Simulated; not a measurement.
# CdSi: which structure is lowest, part 3 of 4

Aim: relax 2 candidate structures of CdSi by the same steps and rank them by energy.

DFT PBE, scalar-relativistic, plane waves, PAW.

## 7. Coarse relaxation (candidate B)

input.yaml

```yaml
crystal:
  lattice:
    - [4.2302573556, 0.0, 0.0]
    - [-2.1151286777, 3.6635103345, 0.0]
    - [0.0, 0.0, 10.2996425466]
  atoms:
    - { symbol: Cd, position: [0.3333333333, 0.6666666667, 0.75] }
    - { symbol: Cd, position: [0.6666666667, 0.3333333333, 0.25] }
    - { symbol: Cd, position: [0.0, 0.0, 0.0] }
    - { symbol: Cd, position: [0.0, 0.0, 0.5] }
    - { symbol: Si, position: [0.3333333333, 0.6666666667, 0.151] }
    - { symbol: Si, position: [0.3333333333, 0.6666666667, 0.349] }
    - { symbol: Si, position: [0.6666666667, 0.3333333333, 0.849] }
    - { symbol: Si, position: [0.6666666667, 0.3333333333, 0.651] }
basis:
  ecutwfc: 420
kpoints:
  mp_grid: { grid: [6, 6, 2] }
hamiltonian:
  xc: pbe
scf:
  occupations: { method: gaussian, width: 0.1 }
  lower_state_search: "off"
output:
  forces: true
  stress: true
  eigenvalues: true
relax:
  adjacent_minimum: "off"
  f_tol: 0.04
  max_steps: 70
  cell: { stress_tol: 0.4 }
```

Standard output:

```text
Warning: RAYON_NUM_THREADS=1 ignored (pool sized by the plan → 1); use --threads N
Engine: dft, aarch64-unknown-linux-gnu
Pseudopotentials: kind: paw
Pseudopotential: Cd, paw, valence charge 20, recommended cutoff 420 eV (normal), Cd.paw
Pseudopotential: Si, paw, valence charge 4, recommended cutoff 420 eV (normal), Si.paw
Functional definition: PBE
  parameter kappa = 0.804
  parameter beta = 0.06672455060314922
  exchange = pbe_x(kappa = kappa, mu = beta*pi^2/3)
  correlation = pbe_c(beta = beta)
Crystal: 8 atoms, lattice volume = 159.620 Å³
Basis set: ecut = 420 eV, 3113 PW (Γ), exchange–correlation on 60×60×144 points (8 copies of the dense FFT grid, shifted against one another)
Bands: 58, of which v1, the nominal top of the filled ones, is band 48 counted from 1 (47 counted from 0)
Symmetry: 24 space group operations
Space group: P63/mmc (ITA 194), of the structure as read, at distance tolerance 5.4e-5 Å
k-points: 14 of 72
Non-local potential: Cd, projectors of the file, l = 0: 3, l = 1: 2, l = 2: 2, l = 3: 1
Non-local potential: Si, projectors of the file, l = 0: 2, l = 1: 2, l = 2: 2
PAW form: soft (Blöchl's): semilocal exchange-correlation on the pseudo side does not see the compensation charge
PAW one-centre angular grid: Cd, 590 points (default); XC on 64 Gauss nodes
PAW one-centre angular grid: Si, 110 points (default); XC on 64 Gauss nodes
Initial density: superposition of atomic densities (neutral atoms: chi_scale 0, normalization atom), corrected by the library's trained network
Initial wavefunctions: pseudopotential atomic-orbital guess
Functional: x = pbe(κ = 0.804, μ = 0.2195149727645171), c = pbe(β = 0.06672455060314922)
SCF iter   1: F=—  HF=-35556.445077 eV  |F-HF|=—  |Δ(HF+E_count)|=         —  Δρ=2.07e-3  dr2=7.96e-3  ethr=1.77e-3  ⟨swp⟩=6.9  Hψ=3033  notcnv=0
preconditioner: auto → Resta (q_TF=auto, 2.507 Å⁻¹)  ε∞=6.1  [insulator: Δε(μ)=0.405 eV  Ē_g=10.412 eV  σ=0.100 eV  W_gap=0.54  n_scr=38 (ndim 8)  ℏωp=23.5 eV  f_vac=0.004  D(μ)=4.21/eV (n_scr^D=36)  ε∞_Penn≈6.1]
SCF iter   2: F=—  HF=-35556.449143 eV  |F-HF|=—  |Δ(HF+E_count)|=   4.07e-3  Δρ=1.35e-3  dr2=3.73e-3  ethr=8.29e-6  ⟨swp⟩=2.0  Hψ=1359  notcnv=0  defer=2
SCF iter   3: F=—  HF=-35556.449026 eV  |F-HF|=—  |Δ(HF+E_count)|=   1.17e-4  Δρ=4.06e-4  dr2=5.69e-4  ethr=3.88e-6  ⟨swp⟩=2.0  Hψ=1210  notcnv=0  defer=2
SCF iter   4: F=—  HF=-35556.448904 eV  |F-HF|=—  |Δ(HF+E_count)|=   1.22e-4  Δρ=1.95e-4  dr2=1.26e-4  ethr=5.92e-7  ⟨swp⟩=2.0  Hψ=877  notcnv=0  defer=2
SCF iter   5: F=—  HF=-35556.448902 eV  |F-HF|=—  |Δ(HF+E_count)|=   2.49e-6  Δρ=1.05e-4  dr2=1.88e-5  ethr=1.31e-7  ⟨swp⟩=2.0  Hψ=1211  notcnv=0  defer=2
SCF iter   6: F=—  HF=-35556.449008 eV  |F-HF|=—  |Δ(HF+E_count)|=   1.07e-4  Δρ=2.75e-5  dr2=1.48e-6  ethr=1.96e-8  ⟨swp⟩=2.0  Hψ=1180  notcnv=0  defer=2
SCF iter   7: F=—  HF=-35556.449008 eV  |F-HF|=—  |Δ(HF+E_count)|=   1.03e-7  Δρ=8.35e-6  dr2=1.54e-7  ethr=1.55e-9  ⟨swp⟩=2.0  Hψ=1211  notcnv=0  defer=2
SCF iter   8: F=-35556.449008 eV  HF=-35556.449008 eV  |F-HF|=4.80e-10  |Δ(HF+E_count)|=   3.27e-8  Δρ=2.06e-6  dr2=9.37e-9  ethr=1.04e-10  ⟨swp⟩=8.7  Hψ=2985  notcnv=0
SCF 1 converged in 8 iterations: F = -35556.449008 eV  dr2 = 9.37e-9
relax step   1: F+E_penalty+E_count = -35556.44900833 eV  Δ(F+E_penalty+E_count) = +0.000e0 eV  max|allowed force component| = 4.998e0 eV/Å  Δτ_max = 0.0000 Å  P = +11.915 GPa  Ω = 159.620 Å³  (8 SCF iters, dr2 threshold 1.00e-7 eV, accepted)
Crystal: 8 atoms, lattice volume = 173.834 Å³
Basis set: ecut = 420 eV, 3379 PW (Γ), exchange–correlation on 60×60×144 points (8 copies of the dense FFT grid, shifted against one another)
Initial density: handed on by an earlier stage of this run
Initial wavefunctions: those handed on with the density
iter 1 solved again at ethr=5.81e-4 eV; its pass at ethr=3.10e-3 eV (dr2=5.58e-1 eV) is discarded
SCF iter   1: F=—  HF=-35558.153302 eV  |F-HF|=—  |Δ(HF+E_count)|=         —  Δρ=1.27e-2  dr2=5.59e-1  ethr=5.81e-4  ⟨swp⟩=1.3  Hψ=4044  notcnv=0
preconditioner: auto → Kerker (q_TF=auto, 2.471 Å⁻¹)  [metal: Δε(μ)=0.048 eV  Ē_g=10.132 eV  σ=0.100 eV  W_gap=0.27  n_scr=50 (ndim 8)  ℏωp=22.5 eV  f_vac=0.009  D(μ)=3.14/eV (n_scr^D=24)]
SCF iter   2: F=—  HF=-35558.020022 eV  |F-HF|=—  |Δ(HF+E_count)|=   1.33e-1  Δρ=7.26e-3  dr2=1.92e-1  ethr=5.81e-4  ⟨swp⟩=2.0  Hψ=931  notcnv=0
SCF iter   3: F=—  HF=-35557.958276 eV  |F-HF|=—  |Δ(HF+E_count)|=   6.17e-2  Δρ=1.16e-3  dr2=2.59e-3  ethr=2.00e-4  ⟨swp⟩=2.2  Hψ=1378  notcnv=0
SCF iter   4: F=—  HF=-35557.957840 eV  |F-HF|=—  |Δ(HF+E_count)|=   4.36e-4  Δρ=4.79e-4  dr2=5.41e-4  ethr=2.70e-6  ⟨swp⟩=2.0  Hψ=1477  notcnv=0  defer=2
SCF iter   5: F=—  HF=-35557.957882 eV  |F-HF|=—  |Δ(HF+E_count)|=   4.14e-5  Δρ=1.51e-4  dr2=8.28e-5  ethr=5.63e-7  ⟨swp⟩=2.1  Hψ=1082  notcnv=0  defer=2
SCF iter   6: F=—  HF=-35557.957931 eV  |F-HF|=—  |Δ(HF+E_count)|=   4.90e-5  Δρ=4.76e-5  dr2=9.79e-6  ethr=8.62e-8  ⟨swp⟩=2.0  Hψ=1239  notcnv=0  defer=2
SCF iter   7: F=—  HF=-35557.957935 eV  |F-HF|=—  |Δ(HF+E_count)|=   4.35e-6  Δρ=1.82e-5  dr2=9.82e-7  ethr=1.02e-8  ⟨swp⟩=2.0  Hψ=1191  notcnv=0  defer=2
SCF iter   8: F=-35557.957935 eV  HF=-35557.957935 eV  |F-HF|=8.29e-8  |Δ(HF+E_count)|=   2.70e-8  Δρ=1.01e-5  dr2=1.86e-7  ethr=8.33e-10  ⟨swp⟩=7.0  Hψ=3038  notcnv=0
SCF 2 converged in 8 iterations: F = -35557.957935 eV  dr2 = 1.86e-7
relax step   2: F+E_penalty+E_count = -35557.95793483 eV  Δ(F+E_penalty+E_count) = -1.509e0 eV  max|allowed force component| = 6.569e-1 eV/Å  Δτ_max = 0.0792 Å  P = +1.032 GPa  Ω = 173.834 Å³  energy of the carried Pulay correction = -4.148e-3 eV  (8 SCF iters, dr2 threshold 8.00e-7 eV, accepted)
Crystal: 8 atoms, lattice volume = 174.403 Å³
Basis set: ecut = 420 eV, 3367 PW (Γ), exchange–correlation on 60×60×144 points (8 copies of the dense FFT grid, shifted against one another)
iter 1 solved again at ethr=6.28e-6 eV; its pass at ethr=3.10e-3 eV (dr2=6.03e-3 eV) is discarded
SCF iter   1: F=—  HF=-35558.002885 eV  |F-HF|=—  |Δ(HF+E_count)|=         —  Δρ=1.45e-3  dr2=6.19e-3  ethr=6.28e-6  ⟨swp⟩=2.0  Hψ=3721  notcnv=0
preconditioner: auto → Kerker (q_TF=auto, 2.470 Å⁻¹)  [metal: Δε(μ)=0.100 eV  Ē_g=9.979 eV  σ=0.100 eV  W_gap=0.44  n_scr=50 (ndim 8)  ℏωp=22.5 eV  f_vac=0.005  D(μ)=3.55/eV (n_scr^D=24)]
SCF iter   2: F=—  HF=-35558.001404 eV  |F-HF|=—  |Δ(HF+E_count)|=   1.48e-3  Δρ=8.87e-4  dr2=2.35e-3  ethr=6.28e-6  ⟨swp⟩=1.3  Hψ=819  notcnv=0
SCF iter   3: F=—  HF=-35558.000577 eV  |F-HF|=—  |Δ(HF+E_count)|=   8.26e-4  Δρ=1.10e-4  dr2=4.46e-5  ethr=2.45e-6  ⟨swp⟩=2.1  Hψ=1261  notcnv=0
SCF iter   4: F=—  HF=-35558.000539 eV  |F-HF|=—  |Δ(HF+E_count)|=   3.89e-5  Δρ=5.98e-5  dr2=1.59e-5  ethr=4.64e-8  ⟨swp⟩=2.6  Hψ=1407  notcnv=0
SCF iter   5: F=—  HF=-35558.000537 eV  |F-HF|=—  |Δ(HF+E_count)|=   1.29e-6  Δρ=2.16e-5  dr2=1.82e-6  ethr=1.66e-8  ⟨swp⟩=2.6  Hψ=1257  notcnv=0
SCF iter   6: F=-35558.000537 eV  HF=-35558.000537 eV  |F-HF|=6.00e-9  |Δ(HF+E_count)|=   9.36e-8  Δρ=6.95e-6  dr2=2.06e-7  ethr=8.33e-10  ⟨swp⟩=6.0  Hψ=3205  notcnv=0
SCF 3 converged in 6 iterations: F = -35558.000537 eV  dr2 = 2.06e-7
relax step   3: F+E_penalty+E_count = -35558.00053734 eV  Δ(F+E_penalty+E_count) = -4.260e-2 eV  max|allowed force component| = 2.768e-1 eV/Å  Δτ_max = 0.0128 Å  P = +0.394 GPa  Ω = 174.403 Å³  energy of the carried Pulay correction = -4.307e-3 eV  (6 SCF iters, dr2 threshold 8.00e-7 eV, accepted)
Crystal: 8 atoms, lattice volume = 174.510 Å³
Basis set: ecut = 420 eV, 3403 PW (Γ), exchange–correlation on 60×60×144 points (8 copies of the dense FFT grid, shifted against one another)
iter 1 solved again at ethr=2.64e-6 eV; its pass at ethr=3.10e-3 eV (dr2=2.53e-3 eV) is discarded
SCF iter   1: F=—  HF=-35558.011739 eV  |F-HF|=—  |Δ(HF+E_count)|=         —  Δρ=9.68e-4  dr2=2.82e-3  ethr=2.64e-6  ⟨swp⟩=2.1  Hψ=3392  notcnv=0
preconditioner: auto → Kerker (q_TF=auto, 2.470 Å⁻¹)  [metal: Δε(μ)=0.075 eV  Ē_g=9.961 eV  σ=0.100 eV  W_gap=0.37  n_scr=50 (ndim 8)  ℏωp=22.5 eV  f_vac=0.005  D(μ)=3.52/eV (n_scr^D=24)]
SCF iter   2: F=—  HF=-35558.011107 eV  |F-HF|=—  |Δ(HF+E_count)|=   6.32e-4  Δρ=5.78e-4  dr2=1.02e-3  ethr=2.64e-6  ⟨swp⟩=1.9  Hψ=867  notcnv=0
SCF iter   3: F=—  HF=-35558.010755 eV  |F-HF|=—  |Δ(HF+E_count)|=   3.52e-4  Δρ=9.82e-5  dr2=2.17e-5  ethr=1.06e-6  ⟨swp⟩=2.0  Hψ=1257  notcnv=0
SCF iter   4: F=—  HF=-35558.010758 eV  |F-HF|=—  |Δ(HF+E_count)|=   3.28e-6  Δρ=3.90e-5  dr2=5.41e-6  ethr=2.26e-8  ⟨swp⟩=2.0  Hψ=1258  notcnv=0
SCF iter   5: F=-35558.010758 eV  HF=-35558.010758 eV  |F-HF|=2.66e-8  |Δ(HF+E_count)|=   4.26e-8  Δρ=1.21e-5  dr2=7.05e-7  ethr=8.33e-10  ⟨swp⟩=4.1  Hψ=3226  notcnv=0
SCF 4 converged in 5 iterations: F = -35558.010758 eV  dr2 = 7.05e-7
relax step   4: F+E_penalty+E_count = -35558.01075824 eV  Δ(F+E_penalty+E_count) = -1.022e-2 eV  max|allowed force component| = 4.490e-2 eV/Å  Δτ_max = 0.0110 Å  P = +0.055 GPa  Ω = 174.510 Å³  energy of the carried Pulay correction = -4.337e-3 eV  (5 SCF iters, dr2 threshold 8.00e-7 eV, accepted)
Crystal: 8 atoms, lattice volume = 174.077 Å³
Basis set: ecut = 420 eV, 3355 PW (Γ), exchange–correlation on 60×60×144 points (8 copies of the dense FFT grid, shifted against one another)
iter 1 solved again at ethr=1.45e-6 eV; its pass at ethr=3.10e-3 eV (dr2=1.39e-3 eV) is discarded
SCF iter   1: F=—  HF=-35558.011430 eV  |F-HF|=—  |Δ(HF+E_count)|=         —  Δρ=6.17e-4  dr2=1.37e-3  ethr=1.45e-6  ⟨swp⟩=2.1  Hψ=3749  notcnv=0
preconditioner: auto → Resta (q_TF=auto, 2.471 Å⁻¹)  ε∞=6.1  [insulator: Δε(μ)=0.119 eV  Ē_g=9.958 eV  σ=0.100 eV  W_gap=0.57  n_scr=50 (ndim 8)  ℏωp=22.5 eV  f_vac=0.005  D(μ)=2.75/eV (n_scr^D=10)  ε∞_Penn≈6.1]
SCF iter   2: F=—  HF=-35558.011186 eV  |F-HF|=—  |Δ(HF+E_count)|=   2.45e-4  Δρ=3.35e-4  dr2=4.22e-4  ethr=1.43e-6  ⟨swp⟩=1.7  Hψ=831  notcnv=0
SCF iter   3: F=—  HF=-35558.011103 eV  |F-HF|=—  |Δ(HF+E_count)|=   8.26e-5  Δρ=1.01e-4  dr2=1.60e-5  ethr=4.40e-7  ⟨swp⟩=2.0  Hψ=927  notcnv=0
SCF iter   4: F=—  HF=-35558.011215 eV  |F-HF|=—  |Δ(HF+E_count)|=   1.12e-4  Δρ=3.49e-5  dr2=2.41e-6  ethr=1.66e-8  ⟨swp⟩=2.6  Hψ=1495  notcnv=0
SCF iter   5: F=-35558.011215 eV  HF=-35558.011215 eV  |F-HF|=1.65e-8  |Δ(HF+E_count)|=   1.86e-7  Δρ=5.02e-6  dr2=4.76e-8  ethr=1.31e-10  ⟨swp⟩=4.0  Hψ=3374  notcnv=0
SCF 5 converged in 5 iterations: F = -35558.011215 eV  dr2 = 4.76e-8
relax step   5: F+E_penalty+E_count = -35558.01121536 eV  Δ(F+E_penalty+E_count) = -4.571e-4 eV  max|allowed force component| = 1.030e-2 eV/Å  Δτ_max = 0.0123 Å  P = +0.010 GPa  Ω = 174.077 Å³  energy of the carried Pulay correction = -4.216e-3 eV  (5 SCF iters, dr2 threshold 1.26e-7 eV, accepted)
Basis set: ecut = 420 eV, 3355 PW (Γ), exchange–correlation on 60×60×150 points (8 copies of the dense FFT grid, shifted against one another)
Initial wavefunctions: pseudopotential atomic-orbital guess (no wavefunctions were taken with the density)
iter 1 solved again at ethr=3.01e-7 eV; its pass at ethr=3.10e-3 eV (dr2=2.89e-4 eV) is discarded
SCF iter   1: F=—  HF=-35558.015817 eV  |F-HF|=—  |Δ(HF+E_count)|=         —  Δρ=1.70e-4  dr2=8.44e-6  ethr=3.01e-7  ⟨swp⟩=3.0  Hψ=4964  notcnv=0
preconditioner: auto → Resta (q_TF=auto, 2.471 Å⁻¹)  ε∞=6.1  [insulator: Δε(μ)=0.119 eV  Ē_g=9.957 eV  σ=0.100 eV  W_gap=0.58  n_scr=50 (ndim 8)  ℏωp=22.5 eV  f_vac=0.005  D(μ)=2.77/eV (n_scr^D=10)  ε∞_Penn≈6.1]
SCF iter   2: F=—  HF=-35558.015535 eV  |F-HF|=—  |Δ(HF+E_count)|=   2.82e-4  Δρ=8.08e-5  dr2=2.09e-6  ethr=8.79e-9  ⟨swp⟩=2.0  Hψ=1300  notcnv=0
SCF iter   3: F=—  HF=-35558.015539 eV  |F-HF|=—  |Δ(HF+E_count)|=   3.39e-6  Δρ=2.14e-5  dr2=1.32e-7  ethr=2.18e-9  ⟨swp⟩=2.8  Hψ=1246  notcnv=0
SCF iter   4: F=-35558.015539 eV  HF=-35558.015539 eV  |F-HF|=2.09e-9  |Δ(HF+E_count)|=   2.46e-7  Δρ=1.47e-6  dr2=1.73e-9  ethr=5.33e-12  ⟨swp⟩=4.4  Hψ=3256  notcnv=0
SCF 6 converged in 4 iterations: F = -35558.015539 eV  dr2 = 1.73e-9
relax step   6: F+E_penalty+E_count = -35558.01553906 eV  Δ(F+E_penalty+E_count) = -4.324e-3 eV  max|allowed force component| = 1.112e-2 eV/Å  Δτ_max = 0.0000 Å  P = +0.012 GPa  Ω = 174.077 Å³  stress off target by 5.79e-2 GPa  SCF on the basis re-selected at this cell (its energy is not comparable with the rows above)  (4 SCF iters)
basis re-selected at this cell: Δ(F+E_penalty+E_count) = -4.324e-3 eV, ΔP = +0.002 GPa vs the last step (what re-selecting the basis moved, of the pressure what is left beyond the Pulay correction that the steps carried, after the strain that the cell walked since its last selection, with what the two solves' SCF thresholds leave and, on support functions, any second-order correction that the steps lacked; it is no measure of the basis error at this ecutwfc). The dense FFT grid was sized anew with the basis: this SCF ran on 30×30×75 points, the steps before it on 30×30×72, so part of this shift can come from that change (see relax.cell in the input reference). This SCF's stress stands 5.79e-2 GPa from its target on what of the cell is left free (relax.cell.stress_tol is 4.00e-1 GPa) and its largest allowed force component is 1.11e-2 eV/Å (relax.f_tol is 4.00e-2 eV/Å): within both
SCF converged after 4 iterations
Free energy (F): -35558.015539 eV
Harris-Foulkes:  -35558.015539 eV  (|F-HF|=2.09e-9)
Internal energy: -35558.001677 eV  (E = F + TS)
E sigma→0 (E₀):  -35558.008608 eV
Entropy (-TS):   -0.013862 eV (-1.733 meV/atom)
Fermi energy:    9.969732 eV
--- Per-component energies (eV) ---
  E_band       = -1852.079458
  E_kinetic    = 2171.901138
  E_local      = -14876.464904  (includes V_loc(G=0)·N_el)
  E_nonlocal   = 233.185356
  E_hartree    = 6926.125340
  E_xc         = -926.206554
  E_vxc        = -1071.438640  (∫ρ·V_xc dr)
  E_paw        = -18377.765204  (= ΣΔE_a)
  E_vpaw       = -2161.517416  (= ΣTr[D̂ρ^β])
  E_aug_tail   = 0.000081  (compensation charges beyond the density's cutoff)
  E_ewald      = -10708.776931
  E_smearing   = -0.013862  (= −TS)
  E_closure    = 0.000000  (closes the sum)
  Σ components = -35558.015539   (vs F -35558.015539, Δ=0.00e0)
--- Forces (eV/Å), atoms counted from 1 ---
  atom   1  Cd     0.00000000     0.00000000     0.00000000
  atom   2  Cd    -0.00000000    -0.00000000     0.00000000
  atom   3  Cd     0.00000000    -0.00000000     0.00000000
  atom   4  Cd    -0.00000000    -0.00000000     0.00000000
  atom   5  Si    -0.00000000    -0.00000000     0.01112051
  atom   6  Si    -0.00000000    -0.00000000    -0.01112051
  atom   7  Si     0.00000000     0.00000000    -0.01112051
  atom   8  Si     0.00000000     0.00000000     0.01112051
  max |Σ_I F_I| component: 2.78e-17 eV/Å
--- Stress (GPa, compression-positive) ---
       -0.010959      -0.000000      -0.000000
       -0.000000      -0.010959      -0.000000
       -0.000000      -0.000000       0.057920
  P = ⅓ Tr σ = 0.0120 GPa (0.120 kbar)
--- Band table (eV; the first three rows and the last of 14) ---
  k-point 0: bands = ["-92.9470", "-92.9470", "-92.7539", "-92.7539", "-54.0216", "-54.0216", "-53.9899", "-53.9899", "-53.9899", "-53.9899", "-53.8097", "-53.8097", "-53.8037", "-53.8037", "-53.8037", "-53.8037", "-0.7602", "-0.2970", "0.8633", "0.8633", "0.9401", "0.9401", "0.9861", "0.9861", "1.0076", "1.0809", "1.0809", "1.1645", "1.2380", "1.2380", "1.2866", "1.2866", "1.3640", "1.3779", "1.4013", "1.4013", "1.4738", "1.4738", "1.7455", "3.9084", "5.5921", "9.3386", "9.7655", "9.7655", "9.7797", "9.7797", "10.5013", "11.0568", "11.2810", "11.5126", "11.5126", "12.0334", "12.0334", "12.5758", "12.5758", "12.7444", "14.3217", "14.3493"]
  k-point 1: bands = ["-92.9470", "-92.9470", "-92.7539", "-92.7539", "-54.0216", "-54.0216", "-53.9899", "-53.9899", "-53.9899", "-53.9899", "-53.8097", "-53.8097", "-53.8037", "-53.8037", "-53.8037", "-53.8037", "-0.5623", "-0.5623", "0.8976", "0.8976", "0.8976", "0.8976", "1.0268", "1.0268", "1.0268", "1.0268", "1.0429", "1.0429", "1.2746", "1.2746", "1.2746", "1.2746", "1.3725", "1.3725", "1.4359", "1.4359", "1.4359", "1.4359", "2.6549", "2.6549", "7.3457", "7.3457", "9.7765", "9.7765", "9.7765", "9.7765", "10.7032", "10.7032", "11.6370", "11.6370", "11.6370", "11.6370", "13.2373", "13.2373", "13.4984", "13.4984", "13.4984", "13.4984"]
  k-point 2: bands = ["-92.9470", "-92.9470", "-92.7539", "-92.7539", "-54.0216", "-54.0216", "-53.9900", "-53.9900", "-53.9899", "-53.9899", "-53.8097", "-53.8097", "-53.8037", "-53.8037", "-53.8037", "-53.8037", "-0.5676", "-0.2304", "0.8818", "0.9157", "0.9309", "0.9493", "0.9609", "0.9844", "0.9877", "1.0423", "1.0796", "1.2214", "1.2563", "1.2761", "1.2789", "1.3013", "1.3043", "1.3833", "1.3970", "1.4234", "1.4816", "1.5587", "2.0845", "4.3236", "5.7300", "7.6415", "8.1318", "8.9154", "9.4018", "9.4367", "9.5168", "10.7045", "10.8488", "10.9910", "12.0465", "12.1961", "12.3839", "12.8622", "13.5466", "13.5706", "13.8976", "14.7568"]
  k-point 13: bands = ["-92.9470", "-92.9470", "-92.7539", "-92.7539", "-54.0216", "-54.0216", "-53.9901", "-53.9901", "-53.9901", "-53.9901", "-53.8097", "-53.8097", "-53.8038", "-53.8038", "-53.8038", "-53.8038", "-0.0376", "-0.0376", "0.6500", "0.6500", "0.9625", "0.9625", "1.0859", "1.0859", "1.1376", "1.1376", "1.1931", "1.1931", "1.2991", "1.2991", "1.3735", "1.3735", "1.4004", "1.4004", "1.4340", "1.4340", "2.5164", "2.5164", "4.4355", "4.4355", "5.3181", "5.3181", "5.7281", "5.7281", "7.1195", "7.1195", "8.0118", "8.0118", "10.1043", "10.1043", "12.5031", "12.5031", "12.9580", "12.9580", "14.7429", "14.7429", "16.0494", "16.0494"]
--- Relaxed structure (5 steps of the walk, 5 accepted, 1 SCFs on fresh bases) ---
  F+E_penalty+E_count = -35558.01553906 eV   max|allowed force component| = 1.112e-2 eV/Å   (the final SCF, on the basis selected at the relaxed cell)
  cell:  # Å, volume = 174.0771 Å³
    - [4.304129863824575, -5.874317664349791e-11, 5.006381019160561e-35]
    - [-2.1520649318614145, 3.7274858032887104, -4.6710170813149506e-35]
    - [1.2189313938735584e-34, -6.094656969367791e-35, 10.850262955381275]
  atoms:
    - { symbol: Cd, position: [0.3333333333333333, 0.6666666666666666, 0.75] }
    - { symbol: Cd, position: [0.6666666666666666, 0.33333333333333337, 0.25] }
    - { symbol: Cd, position: [-2.79924374796999e-34, 2.672339638717511e-34, 1.0526600001700126e-19] }
    - { symbol: Cd, position: [-4.740339777574842e-35, 5.695150049745157e-35, 0.5] }
    - { symbol: Si, position: [0.3333333333333333, 0.6666666666666666, 0.13979735329781875] }
    - { symbol: Si, position: [0.3333333333333333, 0.6666666666666666, 0.36020264670218116] }
    - { symbol: Si, position: [0.6666666666666666, 0.33333333333333337, 0.860202646702181] }
    - { symbol: Si, position: [0.6666666666666666, 0.33333333333333337, 0.6397973532978187] }
```

Wall time 47 s (1 thread of an Arm CPU, shared host); peak memory 0.45 GiB.

Relaxation path:

| step | E - E(step 1) (eV/cell) | largest force component (eV/Å) | pressure (GPa) | volume (Å³) |
| --- | --- | --- | --- | --- |
| 1 | 0.0000 | 4.9982 | 11.92 | 159.62 |
| 2 | -1.5089 | 0.6569 | 1.03 | 173.83 |
| 3 | -1.5515 | 0.2768 | 0.39 | 174.40 |
| 4 | -1.5617 | 0.0449 | 0.06 | 174.51 |
| 5 | -1.5622 | 0.0103 | 0.01 | 174.08 |
| 6 | -1.5665 | 0.0111 | 0.01 | 174.08 |

Step 1 is the start. Step 6 repeats the geometry before it on a plane-wave basis chosen anew for that cell, so its energy need not be comparable with the rows above.

|  | before | after | change |
| --- | --- | --- | --- |
| a (Å) | 4.230 | 4.304 | +1.7 % |
| b (Å) | 4.230 | 4.304 | +1.7 % |
| c (Å) | 10.300 | 10.850 | +5.3 % |
| volume (Å³/atom) | 19.95 | 21.76 | +9.1 % |
| shortest distance (Å) | 2.039 | 2.391 | +17.3 % |
| space group (0.01 Å) | P6_3/mmc | P6_3/mmc | same |

Forces and stress were held to the start's 24 operations: a distortion of lower symmetry was not tested.

[end of part 3 of 4]
